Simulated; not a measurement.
# InGaAs2 (ordered alloy on zincblende lattice): maximally localised Wannier functions, part 2 of 4

Aim: build maximally localised Wannier functions for InGaAs2 (ordered alloy on zincblende lattice) from several sets of trial orbitals, and check spreads and centres, and how well the models interpolate the bands. The runs, in order: PBE, anion s p, 4×4×4; PBE, anion s p, 4×4×2; PBE, anion s p, 6×6×4; PBE, anion p, 4×4×4; PBE, all s p, disentangled, 4×4×4; PBE, cation s and anion p, disentangled, 4×4×4; r2SCAN, anion s p, 4×4×4; r2SCAN, anion p, 4×4×4; HSE06, anion s p, 4×4×4; HSE06, all s p, disentangled, 4×4×4 (level, trial orbitals, Wannier mesh).

Plane waves, PAW; no spin-orbit coupling unless a run is so named. The steps go on from the part before.

## Step 5: PBE, anion p, 4×4×4

Contents of input.yaml:

```yaml
crystal:
  lattice:
    - [4.1559802593, 0.0, 0.0]
    - [0.0, 4.1559802593, 0.0]
    - [0.0, 0.0, 5.9135166472]
  atoms:
    - { symbol: Ga, position: [0.0, 0.0, 0.0] }
    - { symbol: As, position: [0.0, 0.5, 0.2300713556] }
    - { symbol: In, position: [0.5, 0.5, 0.5] }
    - { symbol: As, position: [0.5, 0.0, 0.7699286444] }
kpoints:
  mp_grid: { grid: [6, 6, 4] }
  band_path:
    path:
      - [[0.0, 0.0, 0.0], [-3.154456538537e-52, 0.5, -8.51816396149e-68], [0.5, 0.5, -1.377375045317e-33], [0.0, 0.0, 0.0], [-4.248124957896e-51, 4.66623199575e-84, 0.5], [-4.248124957896e-51, 0.5, 0.5], [0.5, 0.5, 0.5], [-4.248124957896e-51, 4.66623199575e-84, 0.5]]
      - [[-3.154456538537e-52, 0.5, -8.51816396149e-68], [-4.248124957896e-51, 0.5, 0.5]]
      - [[0.5, 0.5, -1.377375045317e-33], [0.5, 0.5, 0.5]]
    npoints: 10
hamiltonian:
  xc: pbe
scf:
  occupations: { method: fermi_dirac, width: 0.02 }
  n_extra_bands: 6
output:
  forces: false
  stress: false
  eigenvalues: true
  wannier:
    kmesh: [4, 4, 4]
    projections: [{ species: As, l: p, shell: 4 }]
    minimise: true
    write_hr: true
    conv_tol: 1.0e-08
    max_iter: 3000
  write_density: true
  write_potential: true
  elf: true
  volumetric_format: npy
```

Run with:

```bash
$ dft run input.yaml --threads 4 --pin off --max-ram 3686MiB --backend cpu --events-out ev --progress --plain --runs-dir out
```

Log:

```text
Warning: RAYON_NUM_THREADS=4 ignored (pool sized by the plan → 4); use --threads N
scf.n_extra_bands = 6 over 28 filled bands (N_el = 56.0): the run solves 34 bands
[... 10 set-up lines as earlier in the session ...]
Crystal: 4 atoms, lattice volume = 102.139 Å³
Basis set: ecut = 420 eV, 1955 PW (Γ)
Bands: 34, of which v1, the nominal top of the filled ones, is band 28 counted from 1 (27 counted from 0)
[... 2 set-up lines as earlier in the session ...]
k-points: 30 of 144 (time reversal used)
[... 10 set-up lines as earlier in the session ...]
SCF iter   1: F=—  HF=-19094.207856 eV  |F-HF|=—  |Δ(HF+E_count)|=         —  Δρ=1.99e-3  dr2=8.33e-3  ethr=1.77e-3  ⟨swp⟩=6.5  Hψ=4055  notcnv=0
preconditioner: auto → Resta (q_TF=auto, 2.468 Å⁻¹)  ε∞=3.4  [insulator: Δε(μ)=0.585 eV  Ē_g=14.250 eV  σ=0.020 eV  W_gap=0.51  n_scr=28 (ndim 8)  ℏωp=22.0 eV  f_vac=0.097  D(μ)=0.36/eV (n_scr^D=0)  ε∞_Penn≈3.4]
SCF iter   2: F=—  HF=-19094.203914 eV  |F-HF|=—  |Δ(HF+E_count)|=   3.94e-3  Δρ=1.05e-3  dr2=1.65e-3  ethr=1.49e-5  ⟨swp⟩=2.0  Hψ=1928  notcnv=0  defer=52
SCF iter   3: F=—  HF=-19094.203685 eV  |F-HF|=—  |Δ(HF+E_count)|=   2.28e-4  Δρ=4.24e-4  dr2=2.48e-4  ethr=2.94e-6  ⟨swp⟩=2.0  Hψ=1623  notcnv=0  defer=52
SCF iter   4: F=—  HF=-19094.203642 eV  |F-HF|=—  |Δ(HF+E_count)|=   4.30e-5  Δρ=1.91e-4  dr2=5.66e-5  ethr=4.42e-7  ⟨swp⟩=2.0  Hψ=1509  notcnv=0  defer=52
SCF iter   5: F=—  HF=-19094.203669 eV  |F-HF|=—  |Δ(HF+E_count)|=   2.68e-5  Δρ=8.60e-5  dr2=1.19e-5  ethr=1.01e-7  ⟨swp⟩=2.0  Hψ=1187  notcnv=0  defer=52
SCF iter   6: F=—  HF=-19094.203685 eV  |F-HF|=—  |Δ(HF+E_count)|=   1.55e-5  Δρ=2.52e-5  dr2=7.32e-7  ethr=2.13e-8  ⟨swp⟩=2.0  Hψ=1509  notcnv=0  defer=52
SCF iter   7: F=—  HF=-19094.203685 eV  |F-HF|=—  |Δ(HF+E_count)|=   6.15e-7  Δρ=1.23e-5  dr2=1.19e-7  ethr=1.31e-9  ⟨swp⟩=2.0  Hψ=1809  notcnv=0  defer=52
SCF iter   8: F=-19094.203685 eV  HF=-19094.203685 eV  |F-HF|=7.81e-9  |Δ(HF+E_count)|=   1.73e-7  Δρ=2.41e-6  dr2=5.85e-9  ethr=1.79e-10  ⟨swp⟩=7.1  Hψ=3719  notcnv=0
SCF 1 converged in 8 iterations: F = -19094.203685 eV  dr2 = 5.85e-9
NSCF: frozen V_eff on 93 k-points
NSCF: frozen V_eff on 21 k-points
the Wannier pass solved 21 of the 64 points of its mesh, and has the states at the others by symmetry: states obtained by the crystal's operations at points that were solved too leave a residual of 2.12e-13 eV (read by the count's bands and the next), within 8.33e-6 eV
NSCF: frozen V_eff on 21 k-points
the Wannier pass solved 21 of the 64 points of its mesh, and has the states at the others by symmetry: states obtained by the crystal's operations at points that were solved too leave a residual of 2.24e-13 eV (read by the count's bands and the next), within 8.33e-6 eV
SCF converged after 8 iterations
Free energy (F): -19094.203685 eV
Harris-Foulkes:  -19094.203685 eV  (|F-HF|=7.81e-9)
Internal energy: -19094.203260 eV  (E = F + TS)
E sigma→0 (E₀):  -19094.203473 eV
Entropy (-TS):   -0.000425 eV (-0.106 meV/atom)
Fermi energy:    7.829674 eV
--- Per-component energies (eV) ---
  E_band       = -634.859000
  E_kinetic    = 565.617645
  E_local      = -7281.031084  (includes V_loc(G=0)·N_el)
  E_nonlocal   = -549.046205
  E_hartree    = 3598.713244
  E_xc         = -442.659083
  E_vxc        = -315.642272  (∫ρ·V_xc dr)
  E_paw        = -9815.147063  (= ΣΔE_a)
  E_vpaw       = -252.179983  (= ΣTr[D̂ρ^β])
  E_aug_tail   = -0.000074  (compensation charges beyond the density's cutoff)
  E_ewald      = -5170.650638
  E_smearing   = -0.000425  (= −TS)
  E_closure    = -0.000000  (closes the sum)
  Σ components = -19094.203685   (vs F -19094.203685, Δ=0.00e0)
--- Band table (eV; the first three rows and the last of 30) ---
  k-point 0: bands = ["-27.2542", "-27.2542", "-27.2518", "-27.2516", "-27.2455", "-27.2455", "-27.2393", "-27.2392", "-27.2389", "-27.2382", "-7.0556", "-6.9873", "-6.9873", "-6.9549", "-6.9207", "-6.6496", "-6.5153", "-6.5153", "-6.4523", "-6.4328", "-4.3809", "-2.2061", "1.5497", "5.3135", "5.3135", "7.6609", "7.6875", "7.8287", "7.8287", "9.4068", "9.6865", "11.6344", "11.6344", "11.6585"]
  k-point 1: bands = ["-27.2542", "-27.2542", "-27.2518", "-27.2516", "-27.2455", "-27.2455", "-27.2393", "-27.2392", "-27.2389", "-27.2383", "-7.0525", "-6.9865", "-6.9865", "-6.9545", "-6.9206", "-6.6614", "-6.5167", "-6.5167", "-6.4505", "-6.4329", "-4.1675", "-2.6863", "2.2942", "5.5337", "5.5337", "5.7295", "7.2835", "7.2835", "9.3850", "9.4308", "10.2939", "11.0804", "12.4570", "12.4570"]
  k-point 2: bands = ["-27.2542", "-27.2542", "-27.2518", "-27.2517", "-27.2455", "-27.2455", "-27.2394", "-27.2391", "-27.2388", "-27.2384", "-7.0493", "-6.9858", "-6.9858", "-6.9541", "-6.9206", "-6.6728", "-6.5181", "-6.5181", "-6.4489", "-6.4330", "-3.7139", "-3.3528", "3.8405", "3.9111", "5.9434", "5.9434", "6.6189", "6.6189", "9.7216", "9.8424", "10.6644", "11.1235", "13.9494", "13.9494"]
  k-point 29: bands = ["-27.2550", "-27.2540", "-27.2507", "-27.2507", "-27.2460", "-27.2454", "-27.2389", "-27.2389", "-27.2385", "-27.2385", "-7.0414", "-7.0414", "-6.9603", "-6.9406", "-6.9364", "-6.6164", "-6.6164", "-6.4748", "-6.4712", "-6.4205", "-2.1530", "-2.1530", "1.1626", "2.2967", "4.5890", "4.6888", "4.7821", "4.7821", "12.0495", "12.1102", "12.2627", "12.2627", "12.8595", "12.8595"]
Wannier search: line search 1 of at most 3000: gauge-dependent spread (as the search counts it) 1.2198739 Å², largest recent change 2.2e-1 Å² and fall left 3.7e-4 Å² against conv_tol 1.0e-8 Å², 0 stops escaped
```

It took 11 s on 4 threads of Arm Neoverse V1, shared host; peak memory 0.51 GiB.

wannier.win names the bands that the functions span: combinations of 23-29 (counted from 1; 28 are filled). Combinations are drawn from entangled bands, so such a model needn't follow any one band.

The head of wannier.spreads.toml:

```toml
omega_i_ang2 = 19.263769309743594
omega_d_ang2 = 0.023204587548684617
omega_od_ang2 = 0.8764818065145309
omega_total_ang2 = 20.16345570380681
least_projectability = 0.585600577946569
b_vectors_match_mmn = true
n_iter = 22
converged = true
rejected_fitted_steps = 0
```

The functions (centres in Å, on-site energies from the highest level of the last filled band):

| n | x | y | z | spread (Å²) | on-site (eV) | nearest atoms | distance (Å) |
| --- | --- | --- | --- | --- | --- | --- | --- |
| 1 | 0.376 | 2.078 | 1.598 | 3.413 | -2.965 | As2 | 0.44 |
| 2 | -0.376 | 2.078 | 1.598 | 3.413 | -2.965 | As2 | 0.44 |
| 3 | 0.000 | 2.078 | 1.009 | 3.255 | -3.352 | As2 | 0.35 |
| 4 | 2.078 | -0.376 | 4.315 | 3.413 | -2.965 | As4 | 0.44 |
| 5 | 2.078 | 0.000 | 4.904 | 3.255 | -3.352 | As4 | 0.35 |
| 6 | 2.078 | 0.376 | 4.315 | 3.413 | -2.965 | As4 | 0.44 |

The largest hoppings ⟨m, 0|H|n, R⟩, one of each Hermitian pair (signs follow the phases of the functions):

| m | n | R | distance (Å) | t (eV) |
| --- | --- | --- | --- | --- |
| 3 | 3 | 0 1 0 | 4.16 | 0.798 |
| 5 | 5 | 1 0 0 | 4.16 | 0.798 |
| 6 | 2 | 1 0 0 | 3.63 | 0.753 |
| 4 | 2 | 1 -1 0 | 3.63 | -0.753 |
| 1 | 6 | 0 0 0 | 3.63 | -0.753 |
| 1 | 4 | 0 1 0 | 3.63 | 0.753 |
| 1 | 2 | 1 0 0 | 3.40 | 0.751 |
| 6 | 4 | 0 1 0 | 3.40 | 0.751 |

Interpolated bands at the corners of the path, eV from the highest level of the last filled band:

| point | e1 | e2 | e3 | e4 | e5 | e6 |
| --- | --- | --- | --- | --- | --- | --- |
| Γ | -6.28 | -2.52 | -2.52 | -0.17 | 0.00 | 0.00 |
| X | -5.47 | -4.99 | -3.19 | -2.90 | -1.45 | -0.84 |
| M | -6.75 | -5.79 | -2.63 | -2.47 | -2.47 | -2.29 |
| Γ | -6.28 | -2.52 | -2.52 | -0.17 | 0.00 | 0.00 |
| Z | -3.92 | -3.37 | -1.89 | -1.89 | -1.21 | -1.21 |
| R | -6.28 | -5.95 | -1.41 | -1.10 | -1.07 | -0.75 |
| A | -6.41 | -5.53 | -3.24 | -3.14 | -3.05 | -3.05 |
| Z | -3.92 | -3.37 | -1.89 | -1.89 | -1.21 | -1.21 |
| X | -5.47 | -4.99 | -3.19 | -2.90 | -1.45 | -0.84 |
| R | -6.28 | -5.95 | -1.41 | -1.10 | -1.07 | -0.75 |
| M | -6.75 | -5.79 | -2.63 | -2.47 | -2.47 | -2.29 |
| A | -6.41 | -5.53 | -3.24 | -3.14 | -3.05 | -3.05 |

Along the path each interpolated band stays within 0.32, 0.55, 0.12, 0.49, 0.12, 0.07 eV of the nearest computed level, from the lowest band up.

## Step 6: PBE, all s p, disentangled, 4×4×4

input.yaml, as its differences from that of step 5:

```diff
@@ -22,3 +22,3 @@
   occupations: { method: fermi_dirac, width: 0.02 }
-  n_extra_bands: 6
+  n_extra_bands: 16
 output:
@@ -29,3 +29,9 @@
     kmesh: [4, 4, 4]
-    projections: [{ species: As, l: p, shell: 4 }]
+    projections:
+      - { species: As, l: s, shell: 4 }
+      - { species: As, l: p, shell: 4 }
+      - { species: Ga, l: s, shell: 4 }
+      - { species: Ga, l: p, shell: 4 }
+      - { species: In, l: s, shell: 5 }
+      - { species: In, l: p, shell: 5 }
     minimise: true
@@ -34,5 +40,2 @@
     max_iter: 3000
-  write_density: true
-  write_potential: true
-  elf: true
-  volumetric_format: npy
+    disentanglement: { window: [-18.17, 23.83], frozen_window: [-0.17, 9.33] }
```

Run with:

```bash
$ dft run input.yaml --threads 4 --pin off --max-ram 3686MiB --backend cpu --events-out ev --progress --plain --runs-dir out
```

Log:

```text
Warning: RAYON_NUM_THREADS=4 ignored (pool sized by the plan → 4); use --threads N
scf.n_extra_bands = 16 over 28 filled bands (N_el = 56.0): the run solves 44 bands
[... 10 set-up lines as earlier in the session ...]
Crystal: 4 atoms, lattice volume = 102.139 Å³
Basis set: ecut = 420 eV, 1955 PW (Γ)
Bands: 44, of which v1, the nominal top of the filled ones, is band 28 counted from 1 (27 counted from 0)
[... 2 set-up lines as earlier in the session ...]
k-points: 30 of 144 (time reversal used)
[... 10 set-up lines as earlier in the session ...]
SCF iter   1: F=—  HF=-19094.207540 eV  |F-HF|=—  |Δ(HF+E_count)|=         —  Δρ=2.01e-3  dr2=8.37e-3  ethr=1.77e-3  ⟨swp⟩=6.2  Hψ=5613  notcnv=0  defer=88
preconditioner: auto → Resta (q_TF=auto, 2.468 Å⁻¹)  ε∞=2.5  [insulator: Δε(μ)=0.585 eV  Ē_g=18.067 eV  σ=0.020 eV  W_gap=0.51  n_scr=28 (ndim 8)  ℏωp=22.0 eV  f_vac=0.097  D(μ)=0.36/eV (n_scr^D=0)  ε∞_Penn≈2.5]
SCF iter   2: F=—  HF=-19094.203870 eV  |F-HF|=—  |Δ(HF+E_count)|=   3.67e-3  Δρ=1.05e-3  dr2=1.37e-3  ethr=1.49e-5  ⟨swp⟩=2.0  Hψ=2289  notcnv=0  defer=291
SCF iter   3: F=—  HF=-19094.203642 eV  |F-HF|=—  |Δ(HF+E_count)|=   2.29e-4  Δρ=3.75e-4  dr2=2.24e-4  ethr=2.45e-6  ⟨swp⟩=2.0  Hψ=1650  notcnv=0  defer=291
SCF iter   4: F=—  HF=-19094.203654 eV  |F-HF|=—  |Δ(HF+E_count)|=   1.25e-5  Δρ=1.70e-4  dr2=4.31e-5  ethr=4.00e-7  ⟨swp⟩=2.0  Hψ=1570  notcnv=0  defer=291
SCF iter   5: F=—  HF=-19094.203674 eV  |F-HF|=—  |Δ(HF+E_count)|=   1.95e-5  Δρ=7.44e-5  dr2=7.94e-6  ethr=7.70e-8  ⟨swp⟩=2.0  Hψ=1565  notcnv=0  defer=291
SCF iter   6: F=—  HF=-19094.203685 eV  |F-HF|=—  |Δ(HF+E_count)|=   1.10e-5  Δρ=1.76e-5  dr2=3.52e-7  ethr=1.42e-8  ⟨swp⟩=2.0  Hψ=1570  notcnv=0  defer=291
SCF iter   7: F=-19094.203685 eV  HF=-19094.203685 eV  |F-HF|=4.45e-8  |Δ(HF+E_count)|=   4.96e-7  Δρ=7.09e-6  dr2=4.17e-8  ethr=1.79e-10  ⟨swp⟩=9.4  Hψ=6608  notcnv=0
SCF 1 converged in 7 iterations: F = -19094.203685 eV  dr2 = 4.17e-8
NSCF: frozen V_eff on 93 k-points
NSCF: frozen V_eff on 21 k-points
the Wannier pass solved 21 of the 64 points of its mesh, and has the states at the others by symmetry: states obtained by the crystal's operations at points that were solved too leave a residual of 3.48e-13 eV (read by the count's bands and the next), within 8.33e-6 eV
NSCF: frozen V_eff on 21 k-points
the Wannier pass solved 21 of the 64 points of its mesh, and has the states at the others by symmetry: states obtained by the crystal's operations at points that were solved too leave a residual of 3.80e-13 eV (read by the count's bands and the next), within 8.33e-6 eV
SCF converged after 7 iterations
Free energy (F): -19094.203685 eV
Harris-Foulkes:  -19094.203685 eV  (|F-HF|=4.45e-8)
Internal energy: -19094.203260 eV  (E = F + TS)
E sigma→0 (E₀):  -19094.203473 eV
Entropy (-TS):   -0.000425 eV (-0.106 meV/atom)
Fermi energy:    7.829745 eV
--- Per-component energies (eV) ---
  E_band       = -634.845346
  E_kinetic    = 565.618335
  E_local      = -7281.022272  (includes V_loc(G=0)·N_el)
  E_nonlocal   = -549.041052
  E_hartree    = 3598.705349
  E_xc         = -442.659197
  E_vxc        = -315.642499  (∫ρ·V_xc dr)
  E_paw        = -9815.153711  (= ΣΔE_a)
  E_vpaw       = -252.177855  (= ΣTr[D̂ρ^β])
  E_aug_tail   = -0.000074  (compensation charges beyond the density's cutoff)
  E_ewald      = -5170.650638
  E_smearing   = -0.000425  (= −TS)
  E_closure    = -0.000000  (closes the sum)
  Σ components = -19094.203685   (vs F -19094.203685, Δ=0.00e0)
--- Band table (eV; the first three rows and the last of 30) ---
  k-point 0: bands = ["-27.2538", "-27.2538", "-27.2514", "-27.2512", "-27.2451", "-27.2451", "-27.2389", "-27.2388", "-27.2385", "-27.2378", "-7.0554", "-6.9871", "-6.9871", "-6.9547", "-6.9206", "-6.6494", "-6.5150", "-6.5150", "-6.4520", "-6.4326", "-4.3808", "-2.2060", "1.5498", "5.3136", "5.3136", "7.6610", "7.6876", "7.8288", "7.8288", "9.4068", "9.6866", "11.6344", "11.6344", "11.6585", "15.2164", "17.1289", "17.2181", "17.2181", "17.6435", "18.3058", "18.5729", "18.8940", "18.8940", "20.2214"]
  k-point 1: bands = ["-27.2538", "-27.2538", "-27.2514", "-27.2512", "-27.2451", "-27.2451", "-27.2389", "-27.2387", "-27.2384", "-27.2379", "-7.0524", "-6.9864", "-6.9864", "-6.9544", "-6.9205", "-6.6612", "-6.5165", "-6.5165", "-6.4502", "-6.4327", "-4.1674", "-2.6862", "2.2943", "5.5337", "5.5337", "5.7296", "7.2835", "7.2835", "9.3851", "9.4309", "10.2940", "11.0804", "12.4571", "12.4571", "15.3119", "16.0680", "16.0680", "16.2854", "16.7761", "17.7965", "19.2512", "19.2512", "19.6208", "19.9648"]
  k-point 2: bands = ["-27.2538", "-27.2538", "-27.2514", "-27.2512", "-27.2451", "-27.2451", "-27.2389", "-27.2387", "-27.2383", "-27.2380", "-7.0492", "-6.9857", "-6.9857", "-6.9540", "-6.9205", "-6.6725", "-6.5179", "-6.5179", "-6.4486", "-6.4327", "-3.7138", "-3.3527", "3.8405", "3.9112", "5.9435", "5.9435", "6.6190", "6.6190", "9.7217", "9.8425", "10.6645", "11.1236", "13.9494", "13.9494", "14.2202", "14.3929", "14.3929", "15.3033", "18.0341", "18.7544", "19.0040", "19.0765", "20.6262", "20.6262"]
  k-point 29: bands = ["-27.2546", "-27.2536", "-27.2503", "-27.2503", "-27.2456", "-27.2450", "-27.2385", "-27.2385", "-27.2380", "-27.2380", "-7.0413", "-7.0413", "-6.9601", "-6.9405", "-6.9363", "-6.6162", "-6.6162", "-6.4746", "-6.4710", "-6.4202", "-2.1529", "-2.1529", "1.1626", "2.2968", "4.5891", "4.6889", "4.7822", "4.7822", "12.0495", "12.1103", "12.2628", "12.2628", "12.8595", "12.8595", "13.7211", "13.9039", "17.5687", "18.5922", "19.3206", "19.3206", "19.7692", "20.5656", "20.8928", "20.8928"]
Wannier search: line search 1 of at most 3000: gauge-dependent spread (as the search counts it) 11.2890878 Å², largest recent change 3.4e0 Å² and fall left 7.9e-3 Å² against conv_tol 1.0e-8 Å², 0 stops escaped
```

Run time: 19 s. Hardware: 4 threads of Arm Neoverse V1, shared host; peak memory 0.53 GiB.

The windows are typed on the program's own energy scale, on which the last band filled by count tops at 7.83 eV.

The head of wannier.spreads.toml:

```toml
omega_i_ang2 = 23.16127382517226
omega_d_ang2 = 0.023424590262850816
omega_od_ang2 = 3.382747683878074
omega_total_ang2 = 26.567446099313184
least_projectability = 0.8467201957929416
b_vectors_match_mmn = true
n_iter = 32
converged = true
rejected_fitted_steps = 0
dis_converged = true
dis_n_iter = 206
dis_n_moved = 0
dis_level_miss = 0.008846207666524632
```

The functions (centres in Å, on-site energies from the highest level of the last filled band):

| n | x | y | z | spread (Å²) | on-site (eV) | nearest atoms | distance (Å) |
| --- | --- | --- | --- | --- | --- | --- | --- |
| 1 | 0.000 | 1.562 | 1.750 | 1.450 | -1.315 | As2 | 0.65 |
| 2 | 1.562 | 0.000 | 4.163 | 1.450 | -1.315 | As4 | 0.65 |
| 3 | -0.539 | 2.078 | 1.002 | 1.432 | -1.431 | As2 | 0.65 |
| 4 | 0.539 | 2.078 | 1.002 | 1.432 | -1.431 | As2 | 0.65 |
| 5 | 0.000 | 2.594 | 1.750 | 1.450 | -1.315 | As2 | 0.65 |
| 6 | 2.078 | -0.539 | 4.911 | 1.432 | -1.431 | As4 | 0.65 |
| 7 | 2.594 | 0.000 | 4.163 | 1.450 | -1.315 | As4 | 0.65 |
| 8 | 2.078 | 0.539 | 4.911 | 1.432 | -1.431 | As4 | 0.65 |
| 9 | 0.646 | 0.000 | 0.464 | 1.783 | 1.404 | Ga1 | 0.80 |
| 10 | 0.000 | -0.646 | -0.464 | 1.783 | 1.404 | Ga1 | 0.80 |
| 11 | -0.646 | 0.000 | 0.464 | 1.783 | 1.404 | Ga1 | 0.80 |
| 12 | 0.000 | 0.646 | -0.464 | 1.783 | 1.404 | Ga1 | 0.80 |
| 13 | 2.811 | 2.078 | 3.456 | 1.978 | 1.785 | In3 | 0.89 |
| 14 | 2.078 | 2.811 | 2.457 | 1.978 | 1.785 | In3 | 0.89 |
| 15 | 1.345 | 2.078 | 3.456 | 1.978 | 1.785 | In3 | 0.89 |
| 16 | 2.078 | 1.345 | 2.457 | 1.978 | 1.785 | In3 | 0.89 |

The largest hoppings ⟨m, 0|H|n, R⟩, one of each Hermitian pair (moduli):

| m | n | R | distance (Å) | |t| (eV) |
| --- | --- | --- | --- | --- |
| 2 | 7 | 0 0 0 | 1.03 | 2.525 |
| 1 | 5 | 0 0 0 | 1.03 | 2.525 |
| 4 | 5 | 0 0 0 | 1.06 | 2.476 |
| 2 | 6 | 0 0 0 | 1.06 | 2.476 |
| 2 | 8 | 0 0 0 | 1.06 | 2.476 |
| 1 | 4 | 0 0 0 | 1.06 | 2.476 |
| 3 | 5 | 0 0 0 | 1.06 | 2.476 |
| 6 | 7 | 0 0 0 | 1.06 | 2.476 |

Interpolated bands at the corners of the path, eV from the highest level of the last filled band (the lowest 8 left out):

| point | e9 | e10 | e11 | e12 | e13 | e14 | e15 | e16 |
| --- | --- | --- | --- | --- | --- | --- | --- | --- |
| Γ | 0.00 | 1.59 | 2.18 | 3.87 | 3.87 | 3.92 | 9.48 | 9.48 |
| X | 2.16 | 3.27 | 5.33 | 5.75 | 5.84 | 5.90 | 6.74 | 6.95 |
| M | 1.49 | 1.49 | 1.73 | 2.66 | 9.30 | 9.43 | 9.43 | 9.66 |
| Γ | 0.00 | 1.59 | 2.18 | 3.87 | 3.87 | 3.92 | 9.48 | 9.48 |
| Z | 2.01 | 2.18 | 3.13 | 3.51 | 6.14 | 6.14 | 6.61 | 6.61 |
| R | 0.60 | 1.10 | 5.04 | 5.34 | 5.58 | 5.80 | 8.34 | 8.57 |
| A | 4.56 | 4.62 | 5.14 | 5.14 | 5.73 | 5.73 | 8.74 | 8.81 |
| Z | 2.01 | 2.18 | 3.13 | 3.51 | 6.14 | 6.14 | 6.61 | 6.61 |
| X | 2.16 | 3.27 | 5.33 | 5.75 | 5.84 | 5.90 | 6.74 | 6.95 |
| R | 0.60 | 1.10 | 5.04 | 5.34 | 5.58 | 5.80 | 8.34 | 8.57 |
| M | 1.49 | 1.49 | 1.73 | 2.66 | 9.30 | 9.43 | 9.43 | 9.66 |
| A | 4.56 | 4.62 | 5.14 | 5.14 | 5.73 | 5.73 | 8.74 | 8.81 |

Along the path each interpolated band stays within 0.11, 0.04, 0.01, 0.07, 0.07, 0.06, 0.06, 0.04, 0.40, 0.44, 0.78, 0.97 and so on, 1.22 at most for the rest, eV of the nearest computed level, from the lowest band up; bands outside the frozen window needn't match, and between the mesh's points a coarse mesh lets the others stray too.

Misses of an eV or more mean that the model does not follow those bands.

[end of part 2 of 4]
